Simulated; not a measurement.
**Li + NaCl (NaLiCl) radical: an exchange reaction of three atoms**

How does the energy of Li + NaCl (the system Li + ClNa), spin multiplicity 2 change over two coordinates at once? A grid of runs gives the map.

Program: an electronic-structure code. Level of theory: UHF-MP2, frozen core/def2-TZVPD. These are calculated values, not measurements.

### 1 The part Li radical alone, at the geometry typed

Contents of input.yaml:

```yaml
crystal:
  periodic: [false, false, false]
  atoms:
    - { symbol: Li, position_ang: [0.0, 0.0, 0.0] }
magnetization:
  spin_polarized: true
  initial_magnetization: 1
basis:
  gaussian: { orbitals: def2-TZVPD }
hamiltonian:
  xc: hf
correlation:
  method: mp2
scf:
  omitted_lower_state_checks: [cluster_reference]
```

The run is started by

```sh
dft run input.yaml --threads 1 --pin off --max-ram 2560MiB --backend cpu --events-out ev --progress --plain --runs-dir out
```

What it wrote:

```text
Warning: RAYON_NUM_THREADS=1 ignored (pool sized by the plan → 1); use --threads N
Engine: dft, aarch64-unknown-linux-gnu
Functional definition: HF
  exchange = exact_x
  correlation = 0
these checks for a lower state are left out or cut short: cluster_reference
73 factors; integrals over basis functions are off by at most 1.7e-4 eV
mean field evaluation 1: about -202.2336 eV, gradient 6.3e-1 eV
mean field evaluation 2: about -202.2336 eV, gradient 6.3e-1 eV
mean field evaluation 4: about -202.2536 eV, gradient 4.8e-3 eV
mean field evaluation 8: about -202.2534 eV, gradient 7.2e-7 eV
mean field -202.25339635 eV, -7.4326752237 hartree, gradient 1.3e-6 eV, S^2 0.750016; 0 other end points of the search recorded, 0 dependent functions left out
reference -202.25339635 eV, -7.4326752237 hartree; 2, 1 occupied and 15, 16 virtual orbitals, 73 factors
second order -0.84194448 eV of doubles, -0.00000000 eV of singles
Total energy: -203.09534084 eV, -7.4636161127 hartree
Checks for a lower state left out: cluster_reference
```

It took 0.58 s on 1 thread of Arm Neoverse V1, shared host; peak memory 0.058 GiB.

### 2 Reference run: NaCl, relaxed

Contents of input.yaml:

```yaml
crystal:
  periodic: [false, false, false]
  atoms:
    - { symbol: Na, position_ang: [0.0, 0.0, 0.0] }
    - { symbol: Cl, position_ang: [2.68, 0.0, 0.0] }
basis:
  gaussian: { orbitals: def2-TZVPD }
hamiltonian:
  xc: hf
output:
  forces: true
correlation:
  method: mp2
relax:
  f_tol: 0.003
  max_steps: 120
```

The run is started by

```sh
dft run input.yaml --threads 1 --pin off --max-ram 2560MiB --backend cpu --events-out ev --progress --plain --runs-dir out
```

What it wrote, shortened:

```text
Warning: RAYON_NUM_THREADS=1 ignored (pool sized by the plan → 1); use --threads N
[...]
[... 1 set-up line as earlier in the session ...]
[...]
625 factors; integrals over basis functions are off by at most 5.7e-4 eV
[...]
mean field -16910.07614610 eV, -621.4338363079 hartree, gradient 2.1e-6 eV, S^2 0.000000; 0 other end points of the search recorded, 0 dependent functions left out
6 core orbitals not correlated: weight in the atoms' cores, before any rotation towards them, 1.000 or more for the frozen orbitals, at most 0.000 for the correlated occupied ones
reference -16910.07614610 eV, -621.4338363079 hartree; 8, 8 occupied and 67, 67 virtual orbitals, 625 factors
second order -9.84345185 eV of doubles, -0.00000000 eV of singles
[...]
relax step   1: F+E_penalty+E_count = -16919.91959795 eV  Δ(F+E_penalty+E_count) = +0.000e0 eV  max|allowed force component| = 1.126e0 eV/Å  Δτ_max = 0.0000 Å  (37 SCF iters, accepted)
[...]
625 factors; integrals over basis functions are off by at most 8.8e-4 eV
[...]
mean field -16910.26916550 eV, -621.4409296399 hartree, gradient 1.1e-6 eV, S^2 0.000000; 1 other end points of the search recorded, 0 dependent functions left out
6 core orbitals not correlated: weight in the atoms' cores, before any rotation towards them, 1.000 or more for the frozen orbitals, at most 0.000 for the correlated occupied ones
reference -16910.26916550 eV, -621.4409296399 hartree; 8, 8 occupied and 67, 67 virtual orbitals, 625 factors
second order -9.86334300 eV of doubles, -0.00000000 eV of singles
[...]
Total energy: -16920.13250850 eV, -621.8034008096 hartree
Atom 0 at     0.155320    -0.000000    -0.000000 Å, force     0.000143    -0.000000    -0.000000 eV/Å
Atom 1 at     2.524680     0.000000     0.000000 Å, force    -0.000143     0.000000     0.000000 eV/Å
Dipole moment:    -1.890638     0.000000     0.000000 e Å
Checks for a lower state left out: cluster_reference
```

It took 8.1 s on 1 thread of Arm Neoverse V1, shared host; peak memory 0.14 GiB.

Step by step: (the energy doesn't fall at every step)

```
step  energy from step 1 (eV)  largest force component (eV/Å)
   1                   0.0000                          1.1259
   2                  -0.1556                          0.7130
   3                  -0.1370                          1.2076
   4                  -0.2127                          0.0469
   5                  -0.2129                          0.0065
   6                  -0.2129                          0.0001
```

The bond:

```
   bond  before (Å)  after (Å)  change (Å)
Na1–Cl2       2.680      2.369      -0.311
```

### 3 Plan of the scan

- distance Li1–Na2: 13 values from 2.352 to 3.952 Å
- distance Na2–Cl3: 13 values from 2.144 to 3.744 Å

Nothing else is relaxed (the angle Li1–Na2–Cl3 is fixed at 180 degrees). Energies count from Li far from the relaxed NaCl (each part in its own basis).

Of the runs on the grid, 3 are shown in the steps below; the others differ only in the two coordinates.

### 4 The run at distance Li1–Na2 = 2.865 Å, distance Na2–Cl3 = 2.528 Å

Contents of input.yaml:

```yaml
crystal:
  periodic: [false, false, false]
  atoms:
    - { symbol: Li, position_ang: [-2.865, 0.0, 0.0] }
    - { symbol: Na, position_ang: [0.0, 0.0, 0.0] }
    - { symbol: Cl, position_ang: [2.528, 0.0, 0.0] }
magnetization:
  spin_polarized: true
  initial_magnetization: 1
basis:
  gaussian: { orbitals: def2-TZVPD }
hamiltonian:
  xc: hf
output:
  forces: true
correlation:
  method: mp2
scf:
  omitted_lower_state_checks: [cluster_reference]
```

The run is started by

```sh
dft run input.yaml --threads 1 --pin off --max-ram 2560MiB --backend cpu --events-out ev --progress --plain --runs-dir out
```

What it wrote, shortened:

```text
Warning: RAYON_NUM_THREADS=1 ignored (pool sized by the plan → 1); use --threads N
[...]
[... 1 set-up line as earlier in the session ...]
[...]
770 factors; integrals over basis functions are off by at most 9.4e-4 eV
[...]
mean field -17112.47638875 eV, -628.8719080333 hartree, gradient 1.2e-6 eV, S^2 0.750109; 0 other end points of the search recorded, 0 dependent functions left out
6 core orbitals not correlated: weight in the atoms' cores, before any rotation towards them, 1.000 or more for the frozen orbitals, at most 0.000 for the correlated occupied ones
reference -17112.47638875 eV, -628.8719080333 hartree; 10, 9 occupied and 82, 83 virtual orbitals, 770 factors
second order -10.75077054 eV of doubles, -0.00000000 eV of singles
[...]
Total energy: -17123.22715928 eV, -629.2669915634 hartree
Atom 0 at    -2.865000     0.000000     0.000000 Å, force    -0.558268    -0.000000     0.000000 eV/Å
Atom 1 at     0.000000     0.000000     0.000000 Å, force     1.130891    -0.000000    -0.000000 eV/Å
Atom 2 at     2.528000     0.000000     0.000000 Å, force    -0.572623     0.000000     0.000000 eV/Å
Dipole moment:    -2.890090     0.000000    -0.000000 e Å
Checks for a lower state left out: cluster_reference
```

Wall time 3.5 s (1 thread of Arm Neoverse V1, shared host); peak memory 0.22 GiB.

On the map this point reads 0.016 kcal/mol.

### 5 Point distance Li1–Na2 = 2.865 Å, distance Na2–Cl3 = 2.657 Å

Edit input.yaml of step 4 so:

```diff
@@ -5,3 +5,3 @@
     - { symbol: Na, position_ang: [0.0, 0.0, 0.0] }
-    - { symbol: Cl, position_ang: [2.528, 0.0, 0.0] }
+    - { symbol: Cl, position_ang: [2.657, 0.0, 0.0] }
 magnetization:
```

The run is started by

```sh
dft run input.yaml --threads 1 --pin off --max-ram 2560MiB --backend cpu --events-out ev --progress --plain --runs-dir out
```

What it wrote, shortened:

```text
Warning: RAYON_NUM_THREADS=1 ignored (pool sized by the plan → 1); use --threads N
[...]
[... 1 set-up line as earlier in the session ...]
[...]
770 factors; integrals over basis functions are off by at most 6.8e-4 eV
[...]
mean field -17112.38533399 eV, -628.8685618327 hartree, gradient 2.8e-6 eV, S^2 0.750106; 0 other end points of the search recorded, 0 dependent functions left out
6 core orbitals not correlated: weight in the atoms' cores, before any rotation towards them, 1.000 or more for the frozen orbitals, at most 0.000 for the correlated occupied ones
reference -17112.38533399 eV, -628.8685618327 hartree; 10, 9 occupied and 82, 83 virtual orbitals, 770 factors
second order -10.74481689 eV of doubles, -0.00000000 eV of singles
[...]
Total energy: -17123.13015088 eV, -629.2634265705 hartree
Atom 0 at    -2.865000     0.000000     0.000000 Å, force    -0.557883     0.000000     0.000000 eV/Å
Atom 1 at     0.000000     0.000000     0.000000 Å, force     1.458317    -0.000000     0.000000 eV/Å
Atom 2 at     2.657000     0.000000     0.000000 Å, force    -0.900434     0.000000    -0.000000 eV/Å
Dipole moment:    -3.041673    -0.000000     0.000000 e Å
Checks for a lower state left out: cluster_reference
```

Run time: 3.4 s. Hardware: 1 thread of Arm Neoverse V1, shared host; peak memory 0.22 GiB.

Energy on the map's scale: 2.3 kcal/mol.

### 6 Grid point distance Li1–Na2 = 3.614 Å, distance Na2–Cl3 = 2.408 Å

Edit input.yaml of step 5 so:

```diff
@@ -3,5 +3,5 @@
   atoms:
-    - { symbol: Li, position_ang: [-2.865, 0.0, 0.0] }
+    - { symbol: Li, position_ang: [-3.614, 0.0, 0.0] }
     - { symbol: Na, position_ang: [0.0, 0.0, 0.0] }
-    - { symbol: Cl, position_ang: [2.657, 0.0, 0.0] }
+    - { symbol: Cl, position_ang: [2.408, 0.0, 0.0] }
 magnetization:
```

The run is started by

```sh
dft run input.yaml --threads 1 --pin off --max-ram 2560MiB --backend cpu --events-out ev --progress --plain --runs-dir out
```

What it wrote, shortened:

```text
Warning: RAYON_NUM_THREADS=1 ignored (pool sized by the plan → 1); use --threads N
[...]
[... 1 set-up line as earlier in the session ...]
[...]
770 factors; integrals over basis functions are off by at most 1.1e-3 eV
[...]
mean field -17112.69522028 eV, -628.8799499439 hartree, gradient 2.3e-6 eV, S^2 0.750048; 0 other end points of the search recorded, 0 dependent functions left out
6 core orbitals not correlated: weight in the atoms' cores, before any rotation towards them, 1.000 or more for the frozen orbitals, at most 0.000 for the correlated occupied ones
reference -17112.69522028 eV, -628.8799499439 hartree; 10, 9 occupied and 82, 83 virtual orbitals, 770 factors
second order -10.72708767 eV of doubles, -0.00000000 eV of singles
[...]
Total energy: -17123.42230795 eV, -629.2741631448 hartree
Atom 0 at    -3.614000     0.000000     0.000000 Å, force     0.012092    -0.000000     0.000000 eV/Å
Atom 1 at     0.000000     0.000000     0.000000 Å, force     0.074056     0.000000     0.000000 eV/Å
Atom 2 at     2.408000     0.000000     0.000000 Å, force    -0.086148    -0.000000    -0.000000 eV/Å
Dipole moment:    -2.808840    -0.000000    -0.000000 e Å
Checks for a lower state left out: cluster_reference
```

Wall time 3.4 s (1 thread of Arm Neoverse V1, shared host); peak memory 0.22 GiB.

On the map this point reads −4.5 kcal/mol.

### 7 Energy over the grid

169 points were computed. Energies in kcal/mol, from Li far from the relaxed NaCl (each part in its own basis):

| distance Na2–Cl3 (Å) ↓, distance Li1–Na2 (Å) → | 2.352 | 2.415 | 2.508 | 2.616 | 2.736 | 2.865 | 3.002 | 3.146 | 3.296 | 3.453 | 3.614 | 3.781 | 3.952 |
| --- | --- | --- | --- | --- | --- | --- | --- | --- | --- | --- | --- | --- | --- |
| 3.744 | 43.3 | 40.9 | 37.8 | 34.9 | 32.4 | 30.5 | 29.0 | 28.1 | 27.6 | 27.5 | 27.7 | 28.2 | 28.8 |
| 3.573 | 39.1 | 36.7 | 33.7 | 30.8 | 28.3 | 26.4 | 24.9 | 24.0 | 23.5 | 23.3 | 23.5 | 23.9 | 24.5 |
| 3.406 | 34.8 | 32.4 | 29.4 | 26.5 | 24.0 | 22.1 | 20.6 | 19.7 | 19.2 | 19.0 | 19.2 | 19.5 | 20.1 |
| 3.245 | 30.4 | 28.0 | 25.0 | 22.2 | 19.7 | 17.7 | 16.3 | 15.3 | 14.8 | 14.6 | 14.7 | 15.1 | 15.6 |
| 3.088 | 26.0 | 23.6 | 20.6 | 17.8 | 15.3 | 13.4 | 11.9 | 10.9 | 10.4 | 10.2 | 10.3 | 10.6 | 11.1 |
| 2.938 | 21.7 | 19.4 | 16.4 | 13.6 | 11.2 | 9.2 | 7.8 | 6.8 | 6.2 | 6.0 | 6.0 | 6.3 | 6.7 |
| 2.794 | 17.9 | 15.6 | 12.6 | 9.8 | 7.4 | 5.4 | 4.0 | 3.0 | 2.4 | 2.1 | 2.1 | 2.4 | 2.8 |
| 2.657 | 14.6 | 12.3 | 9.4 | 6.6 | 4.2 | 2.3 | 0.8 | −0.2 | −0.9 | −1.1 | −1.1 | −0.9 | −0.6 |
| 2.528 | 12.3 | 10.0 | 7.1 | 4.4 | 2.0 | 0.0 | −1.5 | −2.5 | −3.1 | −3.4 | −3.5 | −3.3 | −3.0 |
| 2.408 | 11.3 | 9.0 | 6.2 | 3.4 | 1.0 | −0.9 | −2.4 | −3.4 | −4.1 | −4.4 | −4.5 | −4.3 | −4.1 |
| 2.300 | 11.9 | 9.7 | 6.9 | 4.2 | 1.8 | −0.2 | −1.7 | −2.7 | −3.4 | −3.7 | −3.8 | −3.7 | −3.5 |
| 2.207 | 14.3 | 12.1 | 9.3 | 6.6 | 4.2 | 2.3 | 0.8 | −0.3 | −1.0 | −1.3 | −1.4 | −1.4 | −1.1 |
| 2.144 | 17.3 | 15.1 | 12.3 | 9.6 | 7.3 | 5.3 | 3.8 | 2.8 | 2.1 | 1.7 | 1.5 | 1.6 | 1.8 |

The largest force on an atom (eV/Å) at each point:

| distance Na2–Cl3 (Å) ↓, distance Li1–Na2 (Å) → | 2.352 | 2.415 | 2.508 | 2.616 | 2.736 | 2.865 | 3.002 | 3.146 | 3.296 | 3.453 | 3.614 | 3.781 | 3.952 |
| --- | --- | --- | --- | --- | --- | --- | --- | --- | --- | --- | --- | --- | --- |
| 3.744 | 2.78 | 2.58 | 2.31 | 2.04 | 1.79 | 1.56 | 1.37 | 1.21 | 1.09 | 1.02 | 1.02 | 1.03 | 1.04 |
| 3.573 | 2.85 | 2.65 | 2.38 | 2.11 | 1.86 | 1.64 | 1.45 | 1.29 | 1.17 | 1.09 | 1.10 | 1.11 | 1.12 |
| 3.406 | 2.90 | 2.70 | 2.44 | 2.17 | 1.92 | 1.70 | 1.51 | 1.36 | 1.24 | 1.16 | 1.17 | 1.17 | 1.18 |
| 3.245 | 2.93 | 2.74 | 2.48 | 2.21 | 1.97 | 1.75 | 1.56 | 1.41 | 1.30 | 1.21 | 1.22 | 1.22 | 1.24 |
| 3.088 | 2.94 | 2.75 | 2.49 | 2.23 | 1.98 | 1.77 | 1.58 | 1.44 | 1.32 | 1.24 | 1.24 | 1.25 | 1.26 |
| 2.938 | 2.90 | 2.71 | 2.45 | 2.19 | 1.95 | 1.74 | 1.56 | 1.41 | 1.30 | 1.22 | 1.21 | 1.22 | 1.23 |
| 2.794 | 2.79 | 2.60 | 2.35 | 2.10 | 1.86 | 1.65 | 1.47 | 1.33 | 1.22 | 1.14 | 1.12 | 1.13 | 1.14 |
| 2.657 | 2.59 | 2.40 | 2.15 | 1.90 | 1.67 | 1.46 | 1.28 | 1.14 | 1.04 | 0.96 | 0.93 | 0.94 | 0.96 |
| 2.528 | 2.24 | 2.06 | 1.82 | 1.57 | 1.33 | 1.13 | 0.96 | 0.82 | 0.72 | 0.64 | 0.61 | 0.62 | 0.63 |
| 2.408 | 1.71 | 1.53 | 1.29 | 1.04 | 0.81 | 0.61 | 0.44 | 0.31 | 0.20 | 0.13 | 0.09 | 0.10 | 0.11 |
| 2.300 | 1.61 | 1.44 | 1.21 | 0.98 | 0.76 | 0.70 | 0.70 | 0.69 | 0.68 | 0.68 | 0.67 | 0.70 | 0.71 |
| 2.207 | 1.62 | 1.63 | 1.64 | 1.65 | 1.66 | 1.66 | 1.66 | 1.65 | 1.65 | 1.64 | 1.63 | 1.66 | 1.67 |
| 2.144 | 2.50 | 2.51 | 2.52 | 2.53 | 2.54 | 2.54 | 2.54 | 2.54 | 2.53 | 2.52 | 2.51 | 2.53 | 2.55 |

### 8 What came out

```
                       quantity                                                                                                                                                       value
                   lowest point                                                                                       distance Li1–Na2 = 3.614 Å, distance Na2–Cl3 = 2.408 Å, −4.5 kcal/mol
         highest computed point                                                                      distance Li1–Na2 = 2.352 Å, distance Na2–Cl3 = 3.744 Å, 47.8 kcal/mol above the lowest
largest force on an atom (eV/Å)  0.09 at distance Li1–Na2 = 3.614 Å, distance Na2–Cl3 = 2.408 Å to 2.94 at distance Li1–Na2 = 2.352 Å, distance Na2–Cl3 = 3.088 Å; 0.09 at the lowest point
        time for the whole task                                                                                                                             11 min on 1 thread, shared host
```

What this shows: The lowest computed point is at distance Li1–Na2 = 3.614 Å, distance Na2–Cl3 = 2.408 Å, −4.5 kcal/mol from Li far from the relaxed NaCl (each part in its own basis). No other kind of well shows on this grid. The highest computed point, distance Li1–Na2 = 2.352 Å, distance Na2–Cl3 = 3.744 Å, lies 47.8 kcal/mol above the lowest. Round the minimum the two coordinates are nearly uncoupled.
